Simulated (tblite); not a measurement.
# AlBSiH5F (SMILES F[BH][AlH][SiH3]): IPEA1-xTB

What is the energy change on altering one bond length of AlBSiH5F at IPEA1-xTB? 

The results are computed with tblite 0.8.0.

33 further runs of the same task are left out: 33 set aside as unsound or not needed.

### Step 1. The structure to begin with

AlBSiH5F has 9 atoms, charge 0, and is taken as a singlet. SMILES: `F[BH][AlH][SiH3]`. Geometry: a GFN2-xTB relaxation, a rough one for these elements and not checked as a minimum. This is one conformer, not always the lowest.

Bond lengths: F1–B2 1.344 Å, B2–Al3 2.109 Å, Al3–Si4 2.428 Å, B2–H5 1.184 Å, Al3–H6 1.575 Å, Si4–H7 1.484 Å, Si4–H8 1.484 Å, Si4–H9 1.484 Å. Some angles: F1–B2–Al3 94.5°, B2–Al3–Si4 117.7°, F1–B2–H5 112.2°, Al3–B2–H5 153.3°, B2–Al3–H6 120.4°, Si4–Al3–H6 121.8°, Al3–Si4–H7 115.6°, Al3–Si4–H8 115.6°, Al3–Si4–H9 113.0°, H7–Si4–H8 103.7°.

### Step 2. Energy and forces at IPEA1-xTB

File calc.py:

```python
# IPEA1-xTB energy and gradient
import json
import numpy as np
from tblite.interface import Calculator

symbols = ["F", "B", "Al", "Si", "H", "H", "H", "H", "H"]
numbers = np.array([9, 5, 13, 14, 1, 1, 1, 1, 1])
positions = np.array([
    [-0.863280, -1.228330, 1.456180],
    [-1.166440, -0.002630, 1.916070],
    [-0.219060, 1.009070, 0.326980],
    [0.852320, -0.333630, -1.388510],
    [-1.779310, -0.043970, 2.928310],
    [-0.218800, 2.583380, 0.270450],
    [1.949210, -1.216020, -0.920110],
    [-0.042140, -1.250480, -2.137170],
    [1.487500, 0.482600, -2.452190],
]) / 0.5291772

xtb = Calculator("IPEA1-xTB", numbers, positions, charge=0, uhf=0)
xtb.set("verbosity", 0)
xtb.set("accuracy", 0.1)
xtb.add("spin-polarization", 1.0)
wfn = xtb.singlepoint()

print(f"total energy: {wfn.get('energy') * 627.5095:.8f} kcal/mol")
eps = np.atleast_2d(wfn.get("orbital-energies")) * 27.211386
occ = np.atleast_2d(wfn.get("orbital-occupations"))
filled = occ.sum(axis=0) if eps.shape[0] == 1 else occ[0]
homo = np.nonzero(filled > 0.5)[0].max()
print("  MO   occupation   energy/eV")
for i in range(max(0, homo - 4), min(eps.shape[1], homo + 5)):
    print(f"{i + 1:4d} {filled[i]:10.4f} {eps[0, i]:12.4f}")
mu = wfn.get("dipole") * 2.541746
print(f"|mu|: {np.linalg.norm(mu):.4f} D, components " + " ".join(f"{c:.4f}" for c in mu))
q = wfn.get("charges")
g = wfn.get("gradient")
print("atom     charge      dE/dx        dE/dy        dE/dz   (Eh/bohr)")
for i, s in enumerate(symbols):
    print(f"{s:<2}{i + 1:<3} {q[i]:9.4f} {g[i, 0]:12.7f} {g[i, 1]:12.7f} {g[i, 2]:12.7f}")
print(f"gradient norm {np.linalg.norm(g):.6f} Eh/bohr")
out = {k: np.asarray(wfn.get(k)).tolist() for k in ("energy", "gradient", "charges", "dipole", "orbital-energies", "orbital-occupations")}
out.update(symbols=symbols, positions=(positions * 0.529177210903).tolist())
json.dump(out, open("results.json", "w"))
```

Started as:

```bash
$ python calc.py
```

What it wrote:

```text
total energy: -8142.34570404 kcal/mol
  MO   occupation   energy/eV
   7     1.0000     -15.0037
   8     1.0000     -13.4174
   9     1.0000     -13.4160
  10     1.0000     -11.7794
  11     1.0000     -11.1992
  12     0.0000      -8.3448
  13     0.0000      -7.0163
  14     0.0000      -6.7599
  15     0.0000      -6.4025
|mu|: 1.0706 D, components -0.5325 0.3164 0.8733
atom     charge      dE/dx        dE/dy        dE/dz   (Eh/bohr)
F 1     -0.1047    0.0044777    0.0204729   -0.0079674
B 2      0.0280   -0.0113496   -0.0141741    0.0189770
Al3      0.2456   -0.0029559   -0.0065986    0.0051944
Si4      0.0996    0.0027130   -0.0057548   -0.0042671
H 5     -0.0110    0.0068932    0.0064358   -0.0115165
H 6     -0.1434   -0.0024230    0.0023831    0.0038717
H 7     -0.0378    0.0095118   -0.0061502    0.0064621
H 8     -0.0378   -0.0099193   -0.0064812   -0.0054406
H 9     -0.0385    0.0030521    0.0098671   -0.0053135
gradient norm 0.045316 Eh/bohr
```

Run time: 0.35 s. Hardware: 1 thread of Intel Xeon at 2.50GHz (Skylake/Cascade Lake), shared host.

### Step 3. The distorted shape at the same level

File molecule.xyz:

```xyz
9

F     -0.772335    -1.596027     1.318218
B     -1.166440    -0.002630     1.916070
Al    -0.219060     1.009070     0.326980
Si     0.852320    -0.333630    -1.388510
H     -1.779310    -0.043970     2.928310
H     -0.218800     2.583380     0.270450
H      1.949210    -1.216020    -0.920110
H     -0.042140    -1.250480    -2.137170
H      1.487500     0.482600    -2.452190
```

File run.py:

```python
# IPEA1-xTB energy and gradient with ASE
import json
import numpy as np
from ase.io import read
from tblite.ase import TBLite
from ase.units import Hartree
from ase.units import Debye

mol = read("molecule.xyz")
start = mol.get_positions()

mol.calc = TBLite(method="IPEA1-xTB", charge=0, accuracy=0.1, spin_polarization=1.0)
print(f"E: {mol.get_potential_energy() / Hartree:.6f} Eh")
print(f"Dipole: {np.linalg.norm(mol.get_dipole_moment()) / Debye:.4f} D")
print("Charges:", np.round(mol.get_charges(), 4))
print("Forces (eV/angstrom):")
for a, F in zip(mol, mol.get_forces()):
    print(f"{a.symbol:<2} {F[0]:11.6f} {F[1]:11.6f} {F[2]:11.6f}")
json.dump(dict(energy=mol.get_potential_energy(), forces=mol.get_forces().tolist(), dipole=mol.get_dipole_moment().tolist(), charges=mol.get_charges().tolist(),
               symbols=mol.get_chemical_symbols(), start=start.tolist(), final=mol.positions.tolist()), open("results.json", "w"))
```

Started as:

```bash
$ python run.py
```

What it wrote:

```text
------------------------------------------------------------
  cycle        total energy    energy error   density error
------------------------------------------------------------
      1     -12.80531972716  -1.2871303E+01   2.5876345E-01
      2     -12.91309292482  -1.0777320E-01   1.5017367E-01
      3     -12.91525402973  -2.1611049E-03   6.9178849E-02
      4     -12.92489331987  -9.6392901E-03   1.3469528E-02
      5     -12.92565745605  -7.6413619E-04   2.5691286E-03
      6     -12.92567905042  -2.1594368E-05   1.0626790E-03
      7     -12.92567974979  -6.9936876E-07   1.5737385E-04
      8     -12.92567991793  -1.6814199E-07   6.4511717E-05
      9     -12.92567992147  -3.5358720E-09   2.5107505E-05
     10     -12.92567992318  -1.7136372E-09   2.0541045E-06
     11     -12.92567992320  -2.4678926E-11   4.8578085E-07
------------------------------------------------------------

 total:                                   0.023 sec
E: -12.925680 Eh
Dipole: 3.5082 D
Charges: [-0.2428  0.1136  0.2521  0.1139  0.002  -0.1232 -0.0389 -0.0389 -0.0377]
Forces (eV/angstrom):
F    -1.247355    4.434758    1.910929
B     1.389641   -3.585696   -2.170479
Al    0.419048   -0.124436   -0.691131
Si   -0.168021    0.135283    0.272673
H    -0.145797   -0.742384    0.263826
H    -0.053641   -0.352420    0.101660
H    -0.510580    0.340356   -0.300081
H     0.490382    0.357463    0.313429
H    -0.173676   -0.462925    0.299176
```

Run time: 1.5 s. Hardware: 1 thread of Intel Xeon at 2.50GHz (Skylake/Cascade Lake), shared host; peak memory 0.09 GiB.

### Step 4. Results

Level: IPEA1-xTB.

| quantity | value |
| --- | --- |
| first shape: total energy | -12.97565 Eh |
| first shape: dipole moment | 1.07 D |
| first shape: HOMO energy | -11.20 eV |
| first shape: LUMO energy | -8.34 eV |
| first shape: HOMO–LUMO gap | 2.85 eV |
| first shape: largest force on an atom | 1.351 eV/Å |
| distorted shape: total energy | -12.92568 Eh |
| distorted shape: dipole moment | 3.51 D |
| distorted shape: largest force on an atom | 4.987 eV/Å |
| energy change with the F1–B2 bond stretched from 1.344 to 1.747 Å | 1.360 eV |

With the F1–B2 bond stretched from 1.344 to 1.747 Å the energy rises by 1.36 eV (31 kcal/mol). The first shape isn't relaxed at this level, so the change isn't measured from a minimum. The largest force (first shape) is 1.35 eV/Å: the shape isn't a stationary point for this species at this level. Mulliken charges (distorted shape) run from -0.24 on F1 to +0.25 on Al3.
